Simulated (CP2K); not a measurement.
# CH7NOSi2 (SMILES N[SiH]1[SiH2]C1O): PM6

Aim: the vertical singlet–triplet gap of CH7NOSi2 at PM6, from 2 runs. 

The calculation is run with CP2K 2026.2.

6 further runs of the same task are left out: 2 that didn't finish, 4 set aside as unsound or not needed.

**1. The molecule**

The species is CH7NOSi2 (12 atoms), meant as a singlet with charge 0. SMILES: `N[SiH]1[SiH2]C1O`. The shape comes from a force field and isn't a relaxed structure. This is one conformer, not always the lowest.

Bond lengths: N1–Si2 1.634 Å, Si2–Si3 2.233 Å, Si2–C4 1.941 Å, Si3–C4 1.870 Å, C4–O5 1.434 Å, N1–H6 1.050 Å, N1–H7 1.027 Å, Si2–H8 1.460 Å, Si3–H9 1.456 Å, Si3–H10 1.510 Å, C4–H11 1.060 Å, O5–H12 0.990 Å. Some angles: N1–Si2–Si3 122.1°, N1–Si2–C4 105.2°, Si3–Si2–C4 52.7°, Si2–Si3–C4 55.6°, Si2–C4–Si3 71.7°, Si2–C4–O5 112.6°, Si3–C4–O5 117.0°, N1–Si2–H8 112.8°, Si3–Si2–H8 124.4°, C4–Si2–H8 106.6°.

**2. Energy and forces at PM6**

Input file molecule.xyz:

```xyz
12

N     -1.941900     0.600300     0.310000
Si    -0.972700    -0.715600     0.293400
Si     0.595000    -1.013700    -1.269000
C      0.837100    -0.013000     0.292400
O      0.873800     1.413800     0.151300
H     -1.405500     1.455900     0.021600
H     -2.216400     0.858400     1.265300
H     -1.102500    -1.530100     1.497900
H      0.719500    -0.123300    -2.414000
H      1.508900    -2.212400    -1.171800
H      1.377700    -0.482300     1.074600
H      1.804000     1.706700    -0.018000
```

Input file calc.inp:

```
&FORCE_EVAL
    METHOD QUICKSTEP
    &DFT
        &QS
            METHOD PM6
            EPS_DEFAULT 1.0E-10
            &SE
                &COULOMB
                    CUTOFF [angstrom] 50
                    RC_RANGE [angstrom] 0
                &END COULOMB
                &EXCHANGE
                    CUTOFF [angstrom] 50
                    RC_RANGE [angstrom] 0
                &END EXCHANGE
            &END SE
        &END QS
        ! no periodic images
        &POISSON
            PERIODIC NONE
            POISSON_SOLVER ANALYTIC
        &END POISSON
        &SCF
            SCF_GUESS ATOMIC
            EPS_SCF 1.0E-06
            MAX_SCF 50
            &OT
                MINIMIZER DIIS
                PRECONDITIONER FULL_ALL
            &END OT
            &OUTER_SCF
                EPS_SCF 1.0E-06
                MAX_SCF 8
            &END OUTER_SCF
        &END SCF
        &PRINT
            &MOMENTS
                PERIODIC F
                REFERENCE COM
                MAX_MOMENT 1
            &END MOMENTS
            &MO_CUBES
                NLUMO 1
                NHOMO -1
                WRITE_CUBE F
            &END MO_CUBES
            &HIRSHFELD OFF
            &END HIRSHFELD
        &END PRINT
    &END DFT
    &SUBSYS
        ! vacuum box
        &CELL
            ABC 12 11.9 11.9
            PERIODIC NONE
        &END CELL
        &TOPOLOGY
            COORD_FILE_NAME molecule.xyz
            COORD_FILE_FORMAT XYZ
            &CENTER_COORDINATES
            &END CENTER_COORDINATES
        &END TOPOLOGY
    &END SUBSYS
    ! extra output
    &PRINT
        &FORCES ON
        &END FORCES
    &END PRINT
&END FORCE_EVAL
&GLOBAL
    PROJECT calc
    RUN_TYPE ENERGY_FORCE
    PRINT_LEVEL MEDIUM
&END GLOBAL
```

Started as:

```bash
$ OMP_NUM_THREADS=1 cp2k.psmp -i calc.inp > calc.out 2>&1
```

The log of the run:

```text
CP2K| version string:                                       CP2K version 2026.2
[...]
 GLOBAL| Method name                                                        CP2K
[...]
 GLOBAL| Run type                                                   ENERGY_FORCE
[...]
                             - Atoms:                                         12
[...]
                             - Spherical basis functions:                     37
[...]
 Number of electrons:                                                         30
[...]
     1 OT DIIS     0.15E+00    0.0     0.30334893       -24.5166760403 -2.45E+01
[...]
     9 OT DIIS     0.15E+00    0.0     0.00000045       -30.6098899357 -3.06E-10
  *** SCF run converged in     9 steps ***
  Core-core repulsion energy [eV]:                           2004.04202951213824
  Core Hamiltonian energy [eV]:                             -1351.49136662141132
  Two-electron integral energy [eV]:                        -2970.97625547457164
  Electronic energy [eV]:                                   -2836.97949435869759
  Total energy [eV]:                                         -832.93746484655901
  Atomic reference energy [eV]:                               832.97480498964353
  Heat of formation [kcal/mol]:                                 0.86108422387333
[...]
 SE_DIPOLE| Moment [Debye]         -0.23374846       0.58697703      -0.40097850
 SE_DIPOLE| Derivative [a.u.]       0.00000000       0.00000000       0.00000000
 *** WARNING in qs_scf_post_se.F:140 :: Printing of MO cube files not ***
 *** implemented for Semi-Empirical method.                           ***
 ENERGY| Total FORCE_EVAL ( QS ) energy [hartree]            -30.609889935696245
 FORCES| Atomic forces [hartree/bohr]
 FORCES|   Atom     x               y               z               |f|
 FORCES|      1 -2.76031910E-02  6.47254117E-02  2.09433840E-02   7.34162135E-02
 FORCES|      2  8.41780295E-02 -6.70259827E-02 -3.47884370E-02   1.13086950E-01
 FORCES|      3 -2.76295094E-02 -1.62471528E-02  3.09673687E-02   4.45683485E-02
 FORCES|      4 -2.26037207E-02  5.50792649E-03 -1.63907415E-02   2.84591259E-02
 FORCES|      5  1.41323206E-02  1.01710372E-02  1.23528362E-02   2.13486544E-02
 FORCES|      6 -1.07822762E-02  2.53562551E-03 -1.31108109E-02   1.71633400E-02
 FORCES|      7 -1.85681787E-02  2.54168578E-03  8.24018914E-04   1.87594359E-02
 FORCES|      8 -7.36628591E-03 -6.22566604E-03 -8.37606341E-04   9.68104695E-03
 FORCES|      9  1.81263805E-03 -8.31202246E-04 -1.43147161E-02   1.44529461E-02
 FORCES|     10 -4.25986984E-03  2.52803203E-03 -9.82090215E-03   1.09994344E-02
 FORCES|     11  2.08515061E-02  4.32107331E-03  2.26454454E-02   3.10849349E-02
 FORCES|     12 -2.16146257E-03 -2.00078826E-03  1.53016092E-03   3.31910629E-03
 FORCES| Sum     1.38777878E-17  1.38777878E-16  3.46944695E-17
[...]
```

Wall time 1.4 s (1 thread of Intel Xeon Platinum 8488C (Sapphire Rapids), shared host); peak memory 0.19 GiB.

**3. The triplet at the same level**

molecule.xyz is that of step 2.

Input file mol.inp:

```
&global
   project mol
   run_type ENERGY_FORCE
   print_level MEDIUM
&end global
&force_eval
   method QS
   &dft
      charge 0
      multiplicity 3
      uks T
      &qs
         method PM6
         eps_default 1.0E-10
         &se
            &coulomb
               cutoff [angstrom] 50
               rc_range [angstrom] 0
            &end coulomb
            &exchange
               cutoff [angstrom] 50
               rc_range [angstrom] 0
            &end exchange
         &end se
      &end qs
      &poisson
         periodic NONE
         poisson_solver ANALYTIC
      &end poisson
      &scf
         scf_guess ATOMIC
         eps_scf 1.0E-06
         max_scf 100
         &diagonalization
            algorithm STANDARD
         &end diagonalization
         &mixing
            method DIRECT_P_MIXING
            alpha 0.4
         &end mixing
      &end scf
      &print
         &moments
            periodic F
            reference COM
            max_moment 1
         &end moments
         &mo ON
            energies T
            occupation_numbers T
            ndigits 6
            &each
               qs_scf 0
            &end each
            add_last NUMERIC
         &end mo
         &hirshfeld OFF
         &end hirshfeld
      &end print
   &end dft
   &subsys
      &cell
         abc [angstrom] 12 11.9 11.9
         periodic NONE
      &end cell
      &topology
         coord_file_name molecule.xyz
         coord_file_format XYZ
         &center_coordinates
         &end center_coordinates
      &end topology
   &end subsys
   &print
      &forces ON
      &end forces
   &end print
&end force_eval
```

Started as:

```bash
$ OMP_NUM_THREADS=1 cp2k.psmp mol.inp > mol.out
```

The log of the run:

```text
CP2K| version string:                                       CP2K version 2026.2
[...]
 GLOBAL| Method name                                                        CP2K
[...]
 GLOBAL| Run type                                                   ENERGY_FORCE
[...]
                             - Atoms:                                         12
[...]
                             - Spherical basis functions:                     37
[...]
 Number of electrons:                                                         16
[...]
     1 P_Mix/Diag. 0.40E+00    0.0     0.38218263       -23.3009828824 -2.33E+01
[...]
    38 DIIS/Diag.  0.18E-06    0.0     0.00000094       -30.5257039868 -2.31E-11
  *** SCF run converged in    38 steps ***
  Core-core repulsion energy [eV]:                           2004.04202951213824
  Core Hamiltonian energy [eV]:                             -1348.51621705639877
  Two-electron integral energy [eV]:                        -2972.34492226529437
  Electronic energy [eV]:                                   -2834.68867818904619
  Total energy [eV]:                                         -830.64664867690783
  Atomic reference energy [eV]:                               832.97480498964353
  Heat of formation [kcal/mol]:                                53.68856426371499
[...]
 SE_DIPOLE| Moment [Debye]         -1.61233789       0.28328972      -0.18163385
 SE_DIPOLE| Derivative [a.u.]       0.00000000       0.00000000       0.00000000
 ENERGY| Total FORCE_EVAL ( QS ) energy [hartree]            -30.525703986816715
 FORCES| Atomic forces [hartree/bohr]
 FORCES|   Atom     x               y               z               |f|
 FORCES|      1 -1.42786676E-02  5.73022702E-02  2.16742380E-02   6.29063042E-02
 FORCES|      2  2.84935029E-02 -3.72245638E-02 -1.10558428E-02   4.81640895E-02
 FORCES|      3  8.45168730E-03 -2.44035040E-02  1.82891727E-02   3.16457875E-02
 FORCES|      4 -6.75312270E-03  1.07647567E-04 -3.22960226E-02   3.29946864E-02
 FORCES|      5  6.54962565E-03  7.88808856E-03  1.43501400E-02   1.76364978E-02
 FORCES|      6 -1.20255775E-02  2.44310919E-03 -1.38332630E-02   1.84916863E-02
 FORCES|      7 -2.07776942E-02  2.01081917E-03  1.75855280E-03   2.09487107E-02
 FORCES|      8  7.43708955E-04 -1.35296932E-02 -2.47441360E-03   1.37741941E-02
 FORCES|      9 -3.14641396E-03  9.22387142E-04 -1.21448515E-02   1.25796716E-02
 FORCES|     10 -2.46581408E-03  5.76677730E-03 -7.37915164E-03   9.68441214E-03
 FORCES|     11  1.67256475E-02  2.22137183E-03  2.31529460E-02   2.86485722E-02
 FORCES|     12 -1.51688225E-03 -3.50470992E-03 -4.15042559E-05   3.81911587E-03
 FORCES| Sum    -2.59514632E-15 -4.37150316E-16 -8.67361738E-17
[...]
```

It took 1.1 s on 1 thread of Intel Xeon Platinum 8488C (Sapphire Rapids), shared host; peak memory 0.19 GiB.

**4. Outcome**

At PM6:

| quantity | value |
| --- | --- |
| singlet: total energy | -30.60989 Eh |
| singlet: dipole moment | 0.75 D |
| singlet: heat of formation at this unrelaxed shape | 0.9 kcal/mol |
| singlet: largest force on an atom | 5.815 eV/Å |
| triplet: total energy | -30.52570 Eh |
| triplet: dipole moment | 1.65 D |
| triplet: HOMO energy (highest over α and β) | -5.61 eV |
| triplet: heat of formation at this unrelaxed shape | 53.7 kcal/mol |
| triplet: largest force on an atom | 3.235 eV/Å |
| vertical energy of the triplet above the singlet | 2.291 eV |

What this shows: At this shape the triplet lies 2.29 eV (221 kJ/mol) above the singlet. The largest force (singlet) is 5.82 eV/Å: the shape isn't a stationary point for this species at this level.
